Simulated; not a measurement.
**Cu2Sb: a trial structure relaxed**

Aim: relax a trial structure of Cu2Sb and see where it ends.

Method: DFT PBE, scalar-relativistic, plane waves, PAW.

## (1) Starting point

It takes space group Fd-3m (No. 227, cubic). The conventional cell has a = 7.775 Å, b = 7.775 Å, c = 7.775 Å, α = 90.00°, β = 90.00°, γ = 90.00°. Around Cu (site symmetry -3m) lie 6 Cu at 2.75 Å. Sb (site symmetry -43m) is surrounded by 12 Cu at 3.22 Å and 4 Sb at 3.37 Å.

Structure file:

```cif
data_structure
_symmetry_space_group_name_H-M 'P 1'
_symmetry_Int_Tables_number 1
_cell_length_a 5.4979
_cell_length_b 5.4979
_cell_length_c 5.4979
_cell_angle_alpha 60.000
_cell_angle_beta 60.000
_cell_angle_gamma 60.000
_cell_volume 117.51
loop_
_atom_site_label
_atom_site_type_symbol
_atom_site_fract_x
_atom_site_fract_y
_atom_site_fract_z
_atom_site_occupancy
Cu1 Cu 0.62500 0.62500 0.62500 1
Cu2 Cu 0.12500 0.62500 0.62500 1
Cu3 Cu 0.62500 0.62500 0.12500 1
Cu4 Cu 0.62500 0.12500 0.62500 1
Sb1 Sb 0.00000 0.00000 0.00000 1
Sb2 Sb 0.25000 0.25000 0.25000 1
```

A structure generator made this guess: species swapped into a database cell of HoMn2 (Fd-3m, No. 227), with Sb on the Ho sites and Cu on the Mn sites. Lengths come from tabulated atomic sizes and are only a guess.

## (2) The guess as it stands, on a coarse mesh

input.yaml

```yaml
crystal:
  lattice:
    - [0.0, 3.88759399, 3.88759399]
    - [3.88759399, 0.0, 3.88759399]
    - [3.88759399, 3.88759399, 0.0]
  atoms:
    - { symbol: Cu, position: [0.625, 0.625, 0.625] }
    - { symbol: Cu, position: [0.125, 0.625, 0.625] }
    - { symbol: Cu, position: [0.625, 0.625, 0.125] }
    - { symbol: Cu, position: [0.625, 0.125, 0.625] }
    - { symbol: Sb, position: [0.0, 0.0, 0.0] }
    - { symbol: Sb, position: [0.25, 0.25, 0.25] }
basis:
  ecutwfc: 420
kpoints:
  mp_grid: { grid: [4, 4, 4] }
hamiltonian:
  xc: pbe
scf:
  occupations: { method: gaussian, width: 0.1 }
  lower_state_search: "off"
output:
  forces: true
  stress: true
  eigenvalues: true
```

Started as:

```bash
$ dft run input.yaml --threads 1 --pin off --max-ram 2560MiB --backend cpu --events-out ev --progress --plain --runs-dir out
```

Standard output, cut to the lines that bear on the results:

```text
[...]
SCF converged after 7 iterations
Free energy (F): -39467.967570 eV
[...]
E sigma→0 (E₀):  -39467.950502 eV
Entropy (-TS):   -0.034137 eV (-5.690 meV/atom)
Fermi energy:    11.204593 eV
[...]
--- Forces (eV/Å), atoms counted from 1 ---
  atom   1  Cu     0.00000000    -0.00000000     0.00000000
  atom   2  Cu     0.00000000    -0.00000000     0.00000000
  atom   3  Cu     0.00000000    -0.00000000    -0.00000000
  atom   4  Cu     0.00000000     0.00000000    -0.00000000
  atom   5  Sb     0.00000000     0.00000000    -0.00000000
  atom   6  Sb    -0.00000000     0.00000000     0.00000000
[...]
--- Stress (GPa, compression-positive) ---
      -10.586176       0.000000      -0.000000
       -0.000000     -10.586176       0.000000
        0.000000      -0.000000     -10.586176
  P = ⅓ Tr σ = -10.5862 GPa (-105.862 kbar)
--- Band table (eV; the first three rows and the last of 8) ---
[...]
```

It took 3.1 s on 1 thread of Arm Neoverse V2, shared host; peak memory 0.39 GiB.

The probe gives pressure -10.6 GPa, largest force 0.00 eV/Å, gap on this mesh none (metal). A guess like this is first relaxed loosely on the coarse mesh.

(Continued in part 2 of 3.)
